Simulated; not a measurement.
# Li17Mg, Li50Mg3 defect cell: relaxing cell and atoms and relaxing the atoms, part 4 of 4

Aim: for Li17Mg, Li50Mg3 defect cell, 5 runs in a chain (relaxing cell and atoms and relaxing the atoms).

DFT PBE, scalar-relativistic, plane waves, PAW.

## (7) Results

What follows sums up all 4 parts.

```
step               system  energy above the lowest (eV)  gap on the mesh (eV)     time
   2               Li17Mg                           n/a                  0.00  8.1 min
   3  Li50Mg3 defect cell                         0.066                  0.00  9.5 min
   4  Li50Mg3 defect cell                         0.022                  0.00  9.5 min
   5  Li50Mg3 defect cell                         0.000                  0.00  9.1 min
   6  Li50Mg3 defect cell                         0.033                  0.00    6 min
```

Energies compare only among runs of one formula, size, charge, level and basis; each such set counts from its lowest member.

```
            quantity                                                                         value
relaxed cell, step 2  a = 10.308 Å, b = 10.308 Å, c = 10.308 Å, α = 90.00°, β = 90.00°, γ = 90.00°
```

**Reading.** The values hold for the settings typed; their convergence was not tested in this session.

Wall times: PBE cell relaxation (54 atoms), 8.1 min; PBE relaxation (4 runs, 53 atoms), 6 to 9.5 min each. They ran on 4 threads of Intel Xeon 6975P-C (Granite Rapids). Each time covers all that its run computed. The hosts were shared with other jobs. The program was a development build.
